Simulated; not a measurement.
# An In vacancy in spinel MgIn2S4, 55 atoms, charge −3, part 2 of 2

PAW. The steps go on from the part before.

## Step 4: Nudged elastic band for the jump

Contents of in.yaml:

```yaml
crystal:
  lattice:
    - [10.758524, 0.000000, 0.000000]
    - [0.000000, 10.758524, 0.000000]
    - [0.000000, 0.000000, 10.758524]
  atoms:
    - { symbol: Mg, position: [0.882479, 0.379766, 0.379581] }
    - { symbol: Mg, position: [0.380168, 0.882007, 0.379544] }
    - { symbol: Mg, position: [0.380166, 0.379744, 0.881803] }
    - { symbol: Mg, position: [0.128470, 0.128062, 0.127885] }
    - { symbol: Mg, position: [0.872585, 0.872206, 0.872016] }
    - { symbol: Mg, position: [0.620951, 0.620547, 0.118062] }
    - { symbol: Mg, position: [0.620945, 0.118273, 0.620313] }
    - { symbol: Mg, position: [0.118771, 0.620537, 0.620290] }
    - { symbol: In, position: [0.500470, 0.000235, 0.000021] }
    - { symbol: In, position: [0.749581, 0.251142, 0.999929] }
    - { symbol: In, position: [0.749623, 0.000165, 0.250863] }
    - { symbol: In, position: [0.000540, 0.500192, 0.999939] }
    - { symbol: In, position: [0.251519, 0.749151, 0.999925] }
    - { symbol: In, position: [0.000468, 0.000064, 0.500035] }
    - { symbol: In, position: [0.262095, 0.261670, 0.505924] }
    - { symbol: In, position: [0.262135, 0.506140, 0.261566] }
    - { symbol: In, position: [0.506656, 0.261836, 0.261674] }
    - { symbol: In, position: [0.738794, 0.738458, 0.493791] }
    - { symbol: In, position: [0.251551, 0.000093, 0.748960] }
    - { symbol: In, position: [0.738961, 0.494058, 0.738229] }
    - { symbol: In, position: [0.000618, 0.749214, 0.250925] }
    - { symbol: In, position: [0.000611, 0.251100, 0.749033] }
    - { symbol: In, position: [0.494636, 0.738575, 0.738410] }
    - { symbol: S, position: [0.508911, 0.011732, 0.240972] }
    - { symbol: S, position: [0.750612, 0.243768, 0.243534] }
    - { symbol: S, position: [0.508904, 0.241164, 0.011492] }
    - { symbol: S, position: [0.744867, 0.006998, 0.006751] }
    - { symbol: S, position: [0.012099, 0.508478, 0.240916] }
    - { symbol: S, position: [0.244166, 0.750131, 0.243517] }
    - { symbol: S, position: [0.007391, 0.744521, 0.006780] }
    - { symbol: S, position: [0.241495, 0.508447, 0.011420] }
    - { symbol: S, position: [0.007392, 0.006959, 0.744332] }
    - { symbol: S, position: [0.244148, 0.243695, 0.749958] }
    - { symbol: S, position: [0.012035, 0.241041, 0.508300] }
    - { symbol: S, position: [0.241474, 0.011601, 0.508276] }
    - { symbol: S, position: [0.259784, 0.259364, 0.259152] }
    - { symbol: S, position: [0.496978, 0.496646, 0.254072] }
    - { symbol: S, position: [0.496973, 0.254343, 0.496485] }
    - { symbol: S, position: [0.254688, 0.496511, 0.496402] }
    - { symbol: S, position: [0.504153, 0.503728, 0.745945] }
    - { symbol: S, position: [0.741417, 0.740844, 0.740634] }
    - { symbol: S, position: [0.504000, 0.745977, 0.503530] }
    - { symbol: S, position: [0.746284, 0.503607, 0.503387] }
    - { symbol: S, position: [0.756997, 0.756572, 0.249875] }
    - { symbol: S, position: [0.993743, 0.993341, 0.255667] }
    - { symbol: S, position: [0.989025, 0.759126, 0.491596] }
    - { symbol: S, position: [0.759539, 0.988591, 0.491590] }
    - { symbol: S, position: [0.756995, 0.250113, 0.756363] }
    - { symbol: S, position: [0.989077, 0.491802, 0.758956] }
    - { symbol: S, position: [0.993712, 0.255829, 0.993150] }
    - { symbol: S, position: [0.759625, 0.491846, 0.988429] }
    - { symbol: S, position: [0.250587, 0.756528, 0.756366] }
    - { symbol: S, position: [0.492247, 0.988678, 0.759027] }
    - { symbol: S, position: [0.492227, 0.759264, 0.988505] }
    - { symbol: S, position: [0.256179, 0.993317, 0.993130] }
  symmetry: { detect: false }
kpoints:
  mp_grid: { grid: [1, 1, 1], shift: [0.25, 0.25, 0.25] }
hamiltonian:
  xc: pbesol
total_charge: -3
scf:
  occupations: { method: fermi_dirac, width: 0.01 }
neb:
  images: 5
  f_tol: 0.06
  max_iterations: 90
  relax_end_points: true
  final_atoms:
    - { symbol: Mg, position: [0.882479, 0.379766, 0.379581] }
    - { symbol: Mg, position: [0.380168, 0.882007, 0.379544] }
    - { symbol: Mg, position: [0.380166, 0.379744, 0.881803] }
    - { symbol: Mg, position: [0.128470, 0.128062, 0.127885] }
    - { symbol: Mg, position: [0.872585, 0.872206, 0.872016] }
    - { symbol: Mg, position: [0.620951, 0.620547, 0.118062] }
    - { symbol: Mg, position: [0.620945, 0.118273, 0.620313] }
    - { symbol: Mg, position: [0.118771, 0.620537, 0.620290] }
    - { symbol: In, position: [0.500470, 0.000235, 0.000021] }
    - { symbol: In, position: [0.749581, 0.251142, 0.999929] }
    - { symbol: In, position: [0.749623, 0.000165, 0.250863] }
    - { symbol: In, position: [0.000540, 0.500192, 0.999939] }
    - { symbol: In, position: [0.251519, 0.749151, 0.999925] }
    - { symbol: In, position: [0.000468, 0.000064, 0.500035] }
    - { symbol: In, position: [0.500000, 0.500000, 0.500000] }
    - { symbol: In, position: [0.262135, 0.506140, 0.261566] }
    - { symbol: In, position: [0.506656, 0.261836, 0.261674] }
    - { symbol: In, position: [0.738794, 0.738458, 0.493791] }
    - { symbol: In, position: [0.251551, 0.000093, 0.748960] }
    - { symbol: In, position: [0.738961, 0.494058, 0.738229] }
    - { symbol: In, position: [0.000618, 0.749214, 0.250925] }
    - { symbol: In, position: [0.000611, 0.251100, 0.749033] }
    - { symbol: In, position: [0.494636, 0.738575, 0.738410] }
    - { symbol: S, position: [0.508911, 0.011732, 0.240972] }
    - { symbol: S, position: [0.750612, 0.243768, 0.243534] }
    - { symbol: S, position: [0.508904, 0.241164, 0.011492] }
    - { symbol: S, position: [0.744867, 0.006998, 0.006751] }
    - { symbol: S, position: [0.012099, 0.508478, 0.240916] }
    - { symbol: S, position: [0.244166, 0.750131, 0.243517] }
    - { symbol: S, position: [0.007391, 0.744521, 0.006780] }
    - { symbol: S, position: [0.241495, 0.508447, 0.011420] }
    - { symbol: S, position: [0.007392, 0.006959, 0.744332] }
    - { symbol: S, position: [0.244148, 0.243695, 0.749958] }
    - { symbol: S, position: [0.012035, 0.241041, 0.508300] }
    - { symbol: S, position: [0.241474, 0.011601, 0.508276] }
    - { symbol: S, position: [0.259784, 0.259364, 0.259152] }
    - { symbol: S, position: [0.496978, 0.496646, 0.254072] }
    - { symbol: S, position: [0.496973, 0.254343, 0.496485] }
    - { symbol: S, position: [0.254688, 0.496511, 0.496402] }
    - { symbol: S, position: [0.504153, 0.503728, 0.745945] }
    - { symbol: S, position: [0.741417, 0.740844, 0.740634] }
    - { symbol: S, position: [0.504000, 0.745977, 0.503530] }
    - { symbol: S, position: [0.746284, 0.503607, 0.503387] }
    - { symbol: S, position: [0.756997, 0.756572, 0.249875] }
    - { symbol: S, position: [0.993743, 0.993341, 0.255667] }
    - { symbol: S, position: [0.989025, 0.759126, 0.491596] }
    - { symbol: S, position: [0.759539, 0.988591, 0.491590] }
    - { symbol: S, position: [0.756995, 0.250113, 0.756363] }
    - { symbol: S, position: [0.989077, 0.491802, 0.758956] }
    - { symbol: S, position: [0.993712, 0.255829, 0.993150] }
    - { symbol: S, position: [0.759625, 0.491846, 0.988429] }
    - { symbol: S, position: [0.250587, 0.756528, 0.756366] }
    - { symbol: S, position: [0.492247, 0.988678, 0.759027] }
    - { symbol: S, position: [0.492227, 0.759264, 0.988505] }
    - { symbol: S, position: [0.256179, 0.993317, 0.993130] }
```

On the command line:

```sh
dft run in.yaml --threads 8 --pin off --max-ram 118750MiB --runs-dir r --events-out ev --progress --plain --backend cuda --devices 0, --max-vram 170GiB
```

Only the run's report was kept, not its log:

| item | value |
| --- | --- |
| plane waves | 24303 |
| k points | 1 |
| bands | 290 |
| electrons | 470 |
| SCF iterations of the last step | 6 |
| free energy (eV) | -126517.7624 |
| E at zero smearing (eV) | -126517.7624 |
| Fermi energy (eV) | 6.785 |
| largest force (eV/Å) | 0.027 on atom 54 |

Wall time 25 s (1 × NVIDIA GB200 with 8 threads of Arm Neoverse-V2, shared host); peak host memory 2.6 GiB.

Images of the final band:

| image | path (Å) | energy (eV) | In15: x | y | z (Å) |
| --- | --- | --- | --- | --- | --- |
| 0 | 0.00 | 0.000 | 2.819 | 2.815 | 5.442 |
| 1 | 0.76 | 0.265 | 3.142 | 3.138 | 5.735 |
| 2 | 1.51 | 0.641 | 3.572 | 3.567 | 6.104 |
| 3 | 2.36 | 0.482 | 4.009 | 4.004 | 6.374 |
| 4 | 3.21 | 0.606 | 4.423 | 4.418 | 6.177 |
| 5 | 4.06 | 0.288 | 4.905 | 4.901 | 5.761 |
| 6 | 4.90 | -0.003 | 5.261 | 5.256 | 5.433 |

At the highest image the nearest atoms to In15 are S38 at 2.39 Å, S39 at 2.39 Å, S33 at 2.46 Å, S40 at 3.07 Å, S36 at 3.45 Å.

The barrier read from these images is 0.64 eV, at the single k point (¼, ¼, ¼) in a cell of 55 atoms.

## Step 5: HSE06 on the same atoms

Contents of in.yaml:

```yaml
crystal:
  lattice:
    - [10.758524, 0.000000, 0.000000]
    - [0.000000, 10.758524, 0.000000]
    - [0.000000, 0.000000, 10.758524]
  atoms:
    - { symbol: Mg, position: [0.880495, 0.375614, 0.382849] }
    - { symbol: Mg, position: [0.376027, 0.880087, 0.382850] }
    - { symbol: Mg, position: [0.383871, 0.383459, 0.895759] }
    - { symbol: Mg, position: [0.133389, 0.132980, 0.125826] }
    - { symbol: Mg, position: [0.873373, 0.872965, 0.869985] }
    - { symbol: Mg, position: [0.619985, 0.619574, 0.122494] }
    - { symbol: Mg, position: [0.629008, 0.109702, 0.625392] }
    - { symbol: Mg, position: [0.110111, 0.628597, 0.625392] }
    - { symbol: In, position: [0.501492, 0.993551, 0.999256] }
    - { symbol: In, position: [0.753463, 0.248762, 0.001091] }
    - { symbol: In, position: [0.750624, 0.000815, 0.251059] }
    - { symbol: In, position: [0.993965, 0.501082, 0.999258] }
    - { symbol: In, position: [0.249172, 0.753052, 0.001091] }
    - { symbol: In, position: [0.011729, 0.011317, 0.493553] }
    - { symbol: In, position: [0.332011, 0.331600, 0.567346] }
    - { symbol: In, position: [0.257585, 0.496956, 0.249432] }
    - { symbol: In, position: [0.497363, 0.257174, 0.249430] }
    - { symbol: In, position: [0.743316, 0.742905, 0.495198] }
    - { symbol: In, position: [0.252671, 0.996794, 0.740929] }
    - { symbol: In, position: [0.736609, 0.491795, 0.734921] }
    - { symbol: In, position: [0.001227, 0.750213, 0.251057] }
    - { symbol: In, position: [0.997203, 0.252261, 0.740927] }
    - { symbol: In, position: [0.492202, 0.736198, 0.734920] }
    - { symbol: S, position: [0.508286, 0.006856, 0.239608] }
    - { symbol: S, position: [0.747503, 0.243136, 0.242193] }
    - { symbol: S, position: [0.512358, 0.236194, 0.007711] }
    - { symbol: S, position: [0.745042, 0.004894, 0.005984] }
    - { symbol: S, position: [0.007266, 0.507875, 0.239610] }
    - { symbol: S, position: [0.243549, 0.747094, 0.242194] }
    - { symbol: S, position: [0.005304, 0.744634, 0.005982] }
    - { symbol: S, position: [0.236607, 0.511947, 0.007711] }
    - { symbol: S, position: [0.009133, 0.008723, 0.742462] }
    - { symbol: S, position: [0.248510, 0.248100, 0.763476] }
    - { symbol: S, position: [0.018715, 0.248596, 0.508382] }
    - { symbol: S, position: [0.249008, 0.018306, 0.508383] }
    - { symbol: S, position: [0.259889, 0.259481, 0.262971] }
    - { symbol: S, position: [0.493554, 0.493143, 0.255423] }
    - { symbol: S, position: [0.521619, 0.247634, 0.488176] }
    - { symbol: S, position: [0.248044, 0.521207, 0.488177] }
    - { symbol: S, position: [0.494374, 0.493964, 0.736557] }
    - { symbol: S, position: [0.738358, 0.737950, 0.742674] }
    - { symbol: S, position: [0.507629, 0.745489, 0.502115] }
    - { symbol: S, position: [0.745901, 0.507219, 0.502116] }
    - { symbol: S, position: [0.757573, 0.757160, 0.250143] }
    - { symbol: S, position: [0.995873, 0.995461, 0.250987] }
    - { symbol: S, position: [0.990235, 0.766070, 0.491041] }
    - { symbol: S, position: [0.766481, 0.989824, 0.491043] }
    - { symbol: S, position: [0.755355, 0.249919, 0.757673] }
    - { symbol: S, position: [0.985935, 0.493262, 0.758952] }
    - { symbol: S, position: [0.995517, 0.257281, 0.988330] }
    - { symbol: S, position: [0.752325, 0.490883, 0.985105] }
    - { symbol: S, position: [0.250326, 0.754944, 0.757673] }
    - { symbol: S, position: [0.493673, 0.985525, 0.758949] }
    - { symbol: S, position: [0.491292, 0.751912, 0.985106] }
    - { symbol: S, position: [0.257690, 0.995106, 0.988330] }
  symmetry: { detect: false }
kpoints:
  mp_grid: { grid: [1, 1, 1], shift: [0.25, 0.25, 0.25] }
hamiltonian:
  xc: hse06
total_charge: -3
scf:
  occupations: { method: fermi_dirac, width: 0.01 }
output:
  forces: true
  eigenvalues: true
  populations: true
  charged_corrections: { epsilon: 13 }
  eigenstates: { kpoints: [[0.25, 0.25, 0.25]], e_range: [-6.0, 6.0], localisation: true }
```

On the command line:

```sh
dft run in.yaml --threads 8 --pin off --max-ram 118750MiB --runs-dir r --events-out ev --progress --plain --backend cuda --devices 0, --max-vram 170GiB
```

Only the run's report was kept, not its log:

| item | value |
| --- | --- |
| plane waves | 24303 |
| k points | 1 |
| bands | 290 |
| electrons | 470 |
| SCF iterations | 21 |
| outer exchange loops | 2 |
| free energy (eV) | -128328.3606 |
| E at zero smearing (eV) | -128328.3606 |
| Fermi energy (eV) | 6.733 |
| largest force (eV/Å) | 0.150 on atom 37 |
| monopole term (eV) | 1.315 |

Wall time 17 s (1 × NVIDIA GB200 with 8 threads of Arm Neoverse-V2, shared host); peak host memory 3.6 GiB.

Top filled level 5.238 eV, lowest empty level 8.229 eV: 2.99 eV apart at the single k point (¼, ¼, ¼).

The states next to the gap (eigenstates.tsv), from the top filled level:

| level (eV) | spin | filling | atoms sharing it | main element | its share | largest atom |
| --- | --- | --- | --- | --- | --- | --- |
| -0.22 | both | 2.00 | 16.4 | S | 0.91 | S36 (0.12) |
| -0.21 | both | 2.00 | 20.2 | S | 0.91 | – |
| -0.17 | both | 2.00 | 18.3 | S | 0.91 | S37 (0.14) |
| -0.11 | both | 2.00 | 7.7 | S | 0.91 | S37 (0.27) |
| 0.00 | both | 2.00 | 6.7 | S | 0.92 | S42 (0.26) |
| 2.99 | both | 0.00 | 39.6 | S | 0.54 | – |
| 3.05 | both | 0.00 | 44.8 | S | 0.54 | – |
| 3.20 | both | 0.00 | 41.0 | S | 0.54 | – |

## Step 6: Results

What follows sums up all 2 parts.

| level | time | top filled to lowest empty (eV) |
| --- | --- | --- |
| PBEsol, relaxation | 3.3 s (GPU) | 1.97 |
| HSE06 | 16 s (GPU) | 3.04 |
| HSE06, at the band's top | 17 s (GPU) | 2.99 |

```
                   quantity                             value
                 relaxation  4 recorded steps, 0.93 eV gained
              largest shift                     0.22 Å (In23)
barrier forwards, backwards                     0.64, 0.64 eV
                       jump                      In by 3.45 Å
            band iterations                                 9
    top less start by HSE06                           0.62 eV
```

**Reading.** Relaxation gains 0.93 eV, with shifts up to 0.22 Å (In23). The PBEsol barrier is 0.64 eV forwards and 0.64 eV back, about 25 times kT at 300 K, without charge corrections. The cell's size and k points aren't converged for it. The top is a first-order saddle. On the same two geometries HSE06 gives 0.62 eV. At the same k points, PBEsol gives a spacing 1.07 eV smaller than the 3.04 eV of HSE06. In a defect cell this spacing can involve defect levels, so it need not be the gap.
